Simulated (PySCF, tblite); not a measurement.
# C3H10FGeN: geometry, infrared bands and NMR shifts

Wanted: the infrared bands and NMR shifts of C3H10FGeN (`C[NH][Ge@@H]([CH3])[CH2]F`), by calculation.

The runs use tblite 0.8.0 and PySCF 2.14.0, with density-fitted response routines of our own; the level of theory stands in each step. All values are computed, except where a source is named. Atoms count from 0, in the outputs and in this text.

### Step 1. Starting geometry

16 atoms, charge 0, multiplicity 1; geometry from: force field or distance geometry start.

Bonds of the start (Å): C0–N1 1.46, N1–Ge2 1.85, Ge2–C3 1.94, Ge2–C4 1.95, C4–F5 1.37, C0–H6 1.12, C0–H7 1.11, C0–H8 1.11, N1–H9 1.06, Ge2–H10 1.55, C3–H11 1.11, C3–H12 1.10, C3–H13 1.12, C4–H14 1.11, C4–H15 1.11.

### Step 2. Relaxing the molecule with GFN2-xTB

Job settings and geometry (Å):

```
{"job": {"kind": "relax", "xc": "GFN2-xTB", "basis": "xTB"}, "charge": 0, "multiplicity": 1}
C      2.298700    -0.272500    -0.176300
N      1.066000    -0.977800     0.182400
Ge    -0.400100    -0.051600    -0.468000
C     -2.008000    -1.120200    -0.236600
C     -0.626800     1.630400     0.493100
F     -0.746200     1.379700     1.836400
H      2.301300     0.755300     0.259200
H      2.386900    -0.202200    -1.276700
H      3.174800    -0.829300     0.211900
H      0.991100    -0.973900     1.239500
H     -0.217600     0.235800    -1.983900
H     -1.897000    -2.087900    -0.775500
H     -2.892400    -0.576400    -0.609800
H     -2.146800    -1.335900     0.849500
H      0.252300     2.289100     0.305500
H     -1.543600     2.146300     0.137900
```

The run is started by

```sh
$ OMP_NUM_THREADS=1 python probes_run.py task.json out
```

The driver reads the jobs from task.json and runs them one after another.

The log of the run:

```text
step      E/eV     max force
  0    -573.33619    1.426
  1    -573.45371    0.670
  2    -573.49642    0.529
  3    -573.51659    0.361
  4    -573.53953    0.355
  5    -573.55485    0.382
  6    -573.57210    0.440
  7    -573.58649    0.424
  8    -573.59720    0.252
  9    -573.60331    0.172
 10    -573.60705    0.135
 11    -573.60963    0.115
 12    -573.61201    0.111
 13    -573.61443    0.132
 14    -573.61686    0.126
 15    -573.61900    0.146
 16    -573.62073    0.122
 17    -573.62229    0.110
 18    -573.62387    0.099
 19    -573.62526    0.094
 20    -573.62646    0.080
 21    -573.62783    0.121
 22    -573.62992    0.183
 23    -573.63326    0.208
 24    -573.63763    0.165
 25    -573.64182    0.181
 26    -573.64494    0.161
 27    -573.64745    0.164
 28    -573.64980    0.135
 29    -573.65129    0.073
 30    -573.65203    0.064
 31    -573.65257    0.066
 32    -573.65330    0.090
 33    -573.65423    0.086
 34    -573.65520    0.090
 35    -573.65592    0.056
 36    -573.65641    0.060
 37    -573.65700    0.062
 38    -573.65789    0.068
 39    -573.65876    0.070
 40    -573.65947    0.071
 41    -573.66001    0.068
 42    -573.66054    0.053
 43    -573.66105    0.051
 44    -573.66142    0.043
 45    -573.66166    0.041
 46    -573.66188    0.040
 47    -573.66223    0.051
 48    -573.66276    0.049
 49    -573.66320    0.044
 50    -573.66352    0.043
 51    -573.66378    0.053
 52    -573.66412    0.060
 53    -573.66452    0.053
 54    -573.66487    0.036
 55    -573.66509    0.035
 56    -573.66526    0.032
 57    -573.66546    0.035
 58    -573.66568    0.039
 59    -573.66586    0.032
 60    -573.66599    0.029
 61    -573.66612    0.037
 62    -573.66629    0.037
 63    -573.66644    0.026
 64    -573.66655    0.026
 65    -573.66662    0.024
 66    -573.66671    0.029
 67    -573.66681    0.026
 68    -573.66692    0.021
 69    -573.66700    0.023
 70    -573.66706    0.022
 71    -573.66714    0.025
 72    -573.66723    0.017
 73    -573.66729    0.017
 74    -573.66733    0.016
 75    -573.66736    0.018
 76    -573.66742    0.021
 77    -573.66748    0.017
 78    -573.66753    0.015
 79    -573.66757    0.019
 80    -573.66761    0.020
 81    -573.66767    0.021
 82    -573.66775    0.022
 83    -573.66782    0.017
 84    -573.66787    0.015
 85    -573.66790    0.015
 86    -573.66793    0.016
 87    -573.66797    0.011
 88    -573.66800    0.012
 89    -573.66802    0.009
```

The steps of the relaxation: (not every step is listed)

```tsv
step	energy from step 0 (eV)	largest force (eV/Å)
0	0.0000	1.4262
1	-0.1175	0.6699
2	-0.1602	0.5286
3	-0.1804	0.3608
4	-0.2033	0.3547
5	-0.2187	0.3816
6	-0.2359	0.4398
7	-0.2503	0.4238
8	-0.2610	0.2524
15	-0.2828	0.1460
22	-0.2937	0.1830
29	-0.3151	0.0727
36	-0.3202	0.0596
43	-0.3249	0.0513
50	-0.3273	0.0435
57	-0.3293	0.0347
64	-0.3304	0.0262
71	-0.3310	0.0248
78	-0.3313	0.0149
84	-0.3317	0.0150
85	-0.3317	0.0153
86	-0.3317	0.0161
87	-0.3318	0.0114
88	-0.3318	0.0117
89	-0.3318	0.0091
```

Close pairs (by a distance rule), those that changed most:

```tsv
bond	before (Å)	after (Å)	change (Å)
Ge2–C4	1.950	2.024	+0.074
N1–H9	1.060	1.012	-0.048
Ge2–H10	1.554	1.516	-0.037
N1–Ge2	1.852	1.820	-0.032
C3–H13	1.116	1.087	-0.029
C3–H11	1.113	1.086	-0.027
Ge2–C3	1.944	1.970	+0.025
C4–H14	1.114	1.092	-0.023
```

The final coordinates are the input of the step that follows.

### Step 3. Infrared spectrum with GFN2-xTB

Job settings and geometry (Å):

```
{"job": {"kind": "ir", "xc": "GFN2-xTB", "basis": "xTB"}, "charge": 0, "multiplicity": 1}
C      2.381758    -0.311160    -0.124047
N      1.053084    -0.873987     0.047105
Ge    -0.446630     0.002555    -0.497323
C     -1.981400    -1.178286    -0.136715
C     -0.733362     1.797224     0.394072
F     -0.899901     1.573167     1.747150
H      2.641951     0.433372     0.636417
H      2.428497     0.166768    -1.101884
H      3.125500    -1.109695    -0.093812
H      0.975993    -1.333399     0.945055
H     -0.201307     0.280432    -1.967535
H     -1.802040    -2.169187    -0.542905
H     -2.887152    -0.779819    -0.584333
H     -2.143278    -1.265721     0.934592
H      0.115831     2.475206     0.287479
H     -1.635141     2.301472     0.045273
```

The log of the run:

```text
mode    cm-1     km/mol
  1      38.8      4.60
  2      72.8      1.38
  3      98.8      1.80
  4     110.7      3.56
  5     121.8      0.30
  6     150.9      1.49
  7     186.6      1.28
  8     263.8     27.65
  9     280.4     15.07
 10     486.0     74.46
 11     518.1     77.94
 12     572.2     11.75
 13     594.8     95.41
 14     639.9     47.41
 15     687.5     93.65
 16     706.3     57.47
 17     789.5    129.20
 18     801.2    105.06
 19    1008.9     63.25
 20    1051.1     34.74
 21    1096.9     38.96
 22    1115.6     25.46
 23    1181.6     19.89
 24    1229.0      6.08
 25    1318.4      7.86
 26    1327.0     30.53
 27    1418.1      3.70
 28    1427.8      1.27
 29    1451.6      0.94
 30    1455.4      0.39
 31    1486.8      4.20
 32    1500.8      2.74
 33    1896.0    441.07
 34    2903.2     64.19
 35    2951.4     36.63
 36    2967.1     18.29
 37    2971.6     67.39
 38    3002.7     29.24
 39    3016.5     16.91
 40    3027.0     14.69
 41    3029.5     26.07
 42    3394.9      6.20
```

Which atoms move in the most intense modes:

```tsv
cm⁻¹	km/mol	atoms
486	74.5	N1 31 %, C4 22 %, H9 22 %
518	77.9	C4 42 %, H9 17 %, Ge2 12 %, N1 10 %
595	95.4	C3 35 %, Ge2 18 %, H10 17 %
688	93.7	H14 28 %, H10 28 %, H15 19 %, C4 17 %
790	129.2	H11 34 %, H12 32 %, C3 16 %
801	105.1	H13 40 %, C3 16 %, H11 14 %, H12 14 %
1896	441.1	H10 99 %
2972	67.4	H8 90 %
```

### Step 4. Nuclear shieldings: PBE0/pcSseg-1

The job, as its differences from that of step 3:

```diff
@@ -1,2 +1,2 @@
-{"job": {"kind": "ir", "xc": "GFN2-xTB", "basis": "xTB"}, "charge": 0, "multiplicity": 1}
+{"job": {"kind": "nmr", "xc": "PBE0", "basis": "pcSseg-1"}, "charge": 0, "multiplicity": 1}
 C      2.381758    -0.311160    -0.124047
```

Level: GIAO PBE0/pcSseg-1 NMR shielding, non-relativistic, gas phase.

The log of the run:

```text
coarse grid: 58096 points
cycle   1  E = -2351.0012145648  dE = -3.522e-01  |g| = 1.022e+00  |ddm| = 3.477e+00
cycle   2  E = -2350.9130268800  dE =  8.819e-02  |g| = 1.210e+00  |ddm| = 1.265e+00
cycle   3  E = -2351.1053698128  dE = -1.923e-01  |g| = 1.606e-01  |ddm| = 8.560e-01
cycle   4  E = -2351.1097104918  dE = -4.341e-03  |g| = 6.321e-02  |ddm| = 1.429e-01
cycle   5  E = -2351.1103788569  dE = -6.684e-04  |g| = 8.008e-03  |ddm| = 4.894e-02
cycle   6  E = -2351.1103921467  dE = -1.329e-05  |g| = 2.903e-03  |ddm| = 1.030e-02
cycle   7  E = -2351.1103936145  dE = -1.468e-06  |g| = 8.571e-04  |ddm| = 2.454e-03
final grid: 122984 points
cycle   8  E = -2351.1103690796  dE =  5.674e-08  |g| = 1.205e-03  |ddm| = 2.230e-03
cycle   9  E = -2351.1103687818  dE =  2.978e-07  |g| = 1.780e-03  |ddm| = 2.003e-03
cycle  10  E = -2351.1103693393  dE = -5.575e-07  |g| = 8.283e-05  |ddm| = 1.202e-03
cycle  11  E = -2351.1103693409  dE = -1.570e-09  |g| = 2.354e-05  |ddm| = 9.514e-05
cycle  12  E = -2351.1103693410  dE = -9.004e-11  |g| = 2.837e-06  |ddm| = 1.564e-05
converged SCF energy = -2351.1103693410

GIAO shielding tensors (ppm)
atom      isotropic    diamagn.    paramagn.     s11        s22        s33       span
  0 C      151.595     243.124     -91.528    127.892    139.840    187.054     59.161
  1 N      251.020     325.491     -74.471    214.527    259.125    279.408     64.880
  2 Ge    1341.539    2756.620   -1415.081   1225.363   1314.899   1484.354    258.991
  3 C      192.156     251.115     -58.960    179.947    195.519    201.001     21.054
  4 C      105.024     247.910    -142.885     54.101     83.620    177.351    123.249
  5 F      469.436     474.889      -5.454    412.182    486.815    509.311     97.129
  6 H       28.628      29.355      -0.727     22.861     26.832     36.190     13.329
  7 H       29.128      29.550      -0.422     24.887     26.967     35.531     10.644
  8 H       28.592      27.654       0.937     23.073     26.099     36.603     13.530
  9 H       31.842      35.295      -3.453     21.850     31.355     42.321     20.470
 10 H       27.092      30.225      -3.133     20.828     22.142     38.306     17.478
 11 H       31.308      29.834       1.474     25.811     28.588     39.524     13.713
 12 H       31.522      29.279       2.243     26.328     27.822     40.417     14.089
 13 H       30.993      30.738       0.255     25.885     28.954     38.140     12.255
 14 H       26.491      30.327      -3.836     22.047     27.063     30.364      8.317
 15 H       26.956      29.600      -2.644     22.353     27.195     31.319      8.966
```

Wall time 60 s (1 thread of Arm Neoverse N1, shared host); peak memory 0.95 GiB.

The references, computed at this level on geometries of the same kind, shield at (ppm): 1H TMS 31.72, 13C TMS 186.9, 19F CFCl3 170.9, 15N NH3 267.7, 73Ge GeMe4 1331. Their shielding less the atom's gives the shift. The references are single molecules in the gas phase, so shifts against H2O, NH3, PH3, H3PO4 or CFCl3 are not on the usual liquid scales and can be off by tens of ppm. Atoms listed in one row are averaged.

```tsv
atoms	environment	σ (ppm)	δ (ppm)
C4	sp3 CH2 bonded to F and Ge	105.0	81.9
C0	methyl carbon bonded to N	151.6	35.3
C3	methyl carbon bonded to Ge	192.2	-5.2
H14	hydrogen on an sp3 CH2 bonded to F and Ge	26.49	5.23
H15	hydrogen on an sp3 CH2 bonded to F and Ge	26.96	4.76
H10	hydrogen on a germanium bonded to 2 C, N	27.09	4.63
H6, H7, H8	hydrogen on a methyl carbon bonded to N	28.78	2.93
H11, H12, H13	hydrogen on a methyl carbon bonded to Ge	31.27	0.44
H9	hydrogen on a nitrogen bonded to C, Ge	31.84	-0.12
N1	nitrogen bonded to C, Ge, H	251.0	16.7
Ge2	germanium bonded to 2 C, N, H	1342	-11
F5	fluorine on an sp3 carbon	469.4	-298.5
```

Charges from the same density, by scheme (e):

```tsv
atoms	Mulliken	IAO	Hirshfeld	ESP fit
C0	-0.09	-0.30	-0.07	-0.18
N1	-0.75	-0.64	-0.26	-0.66
Ge2	0.70	0.89	0.41	0.67
C3	-0.55	-0.68	-0.20	-0.72
C4	-0.10	-0.23	-0.07	-0.11
F5	-0.35	-0.33	-0.14	-0.22
```

Mayer bond orders: C0–N1 0.97, N1–Ge2 0.93, Ge2–C3 1.03, Ge2–C4 0.86, C4–F5 0.83.

Orbitals, density, ELF and potential are computed afterwards from the orbital file.

Frontier orbitals at PBE0/pcSseg-1, with the share of their density that lies nearest to each atom:

```tsv
orbital	energy (eV)	lies on
HOMO	-6.41	N1 57 %; C4 9 %; H6, H9 about 7 % each
LUMO	1.10	H9 16 %; H6, H14, H15 about 8 % each; Ge2 9 %
```

ELF in a plane through or near 7 of the atoms.

Ten even steps from ' ' (0.00) to '@' (1.00):
```
                                                        
                                                        
                                                        
                      ::%%@@**..  ::::..                
                      @@@@@@@@++++%%@@%%::              
                      @@@@@@@@##%%@@@@@@++              
                      ..##%%##**::@@@@##::              
          ..++****..    ..++%%####++--                  
          ::##%%##==    ..==##%%##--                    
          ..++####++::--==::::::::--..  ....            
        ::==**--%%==####%%------::##++++##%%##::        
      --@@@@@@@@++**##..##**::::%%##::**@@@@%%==        
      ==@@@@@@@@++--%%%%%%++..--**==++--%%%%##::        
      ..##@@@@##....##%%%%==  ..##@@@@##--::..          
          ::::      --++==..  ..@@@@@@@@==..            
                              ..%%@@@@%%::              
                                ..====..                
                                                        
                                                        
                                                        
```
The map spans 11.5 Å across and 10.2 Å up, centred on the molecule. Atoms in the plane (x, y in Å): C0 (-2.4, -0.3), N1 (-1.1, -0.8), C3 (2.0, -1.2), C4 (0.7, 1.8), H8 (-3.1, -1.1), H11 (1.8, -2.2), H14 (-0.1, 2.5).

log10 of the density (e/Å³) in the same plane.

Ten even steps from '0' (-4.0) to '9' (1.8):
```
0000000000000000000000000000
0000000000000111110000000000
0000000000012222222100000000
0000000000123444433221000000
0000000001245665555432000000
0000001111345776666432100000
0000122332345679766432100000
0001234444334567665432100000
0001345555445566654322100000
0012346676555677655443321000
0013456797777688666655432000
0023467777787666677766532100
0013466666677655679766432100
0012345544555544567655431000
0001223333444334566544321000
0000111112222223455433210000
0000000000000012233322100000
0000000000000000111100000000
0000000000000000000000000000
0000000000000000000000000000
```
The map spans 11.5 Å across and 10.2 Å up, centred on the molecule. Atoms in the plane (x, y in Å): C0 (-2.4, -0.3), N1 (-1.1, -0.8), C3 (2.0, -1.2), C4 (0.7, 1.8), H8 (-3.1, -1.1), H11 (1.8, -2.2), H14 (-0.1, 2.5).

On the surface of density 0.002 e/bohr³ the electrostatic potential runs from -1.27 V near N1 to 1.16 V near H9.

### Step 5. What came out

| quantity | value |
| --- | --- |
| strongest single infrared mode (GFN2-xTB) | 1896 cm⁻¹, 441 km/mol |
| zero-point energy (GFN2-xTB) | 77.7 kcal/mol |
| 13C shifts against TMS (PBE0/pcSseg-1) | 81.9, 35.3, -5.2 ppm |
| 1H shifts against TMS (PBE0/pcSseg-1, means over atoms taken as alike) | 5.23, 4.76, 4.63, 2.93, 0.44, -0.12 ppm |
| 15N shifts against NH3 (PBE0/pcSseg-1) | 16.7 ppm |
| 73Ge shifts against GeMe4 (PBE0/pcSseg-1) | -11 ppm |
| 19F shifts against CFCl3 (PBE0/pcSseg-1) | -298.5 ppm |
| surface potential, least and greatest | -1.27 V and 1.16 V |

What this shows: The optimisation took 89 steps and gained 0.332 eV; among the close pairs (by a distance rule), Ge2–C4 changed most, from 1.950 to 2.024 Å. No mode is imaginary among the 42: a minimum at this level. The strongest single mode, at 1896 cm⁻¹, moves mainly H10. GFN2-xTB is a fitted tight-binding method: band positions and strengths are rough. Its intensities can rank the bands wrongly. C4 (sp3 CH2 bonded to F and Ge) lies farthest downfield among carbon, at 81.9 ppm; pulled downfield by the heteroatom. At PBE0/pcSseg-1: Shielding is most anisotropic at Ge2 (span 259 ppm, paramagnetic term -1415 ppm). Spin-orbit coupling is left out, which matters for shieldings and couplings at and beside the heavy atoms.
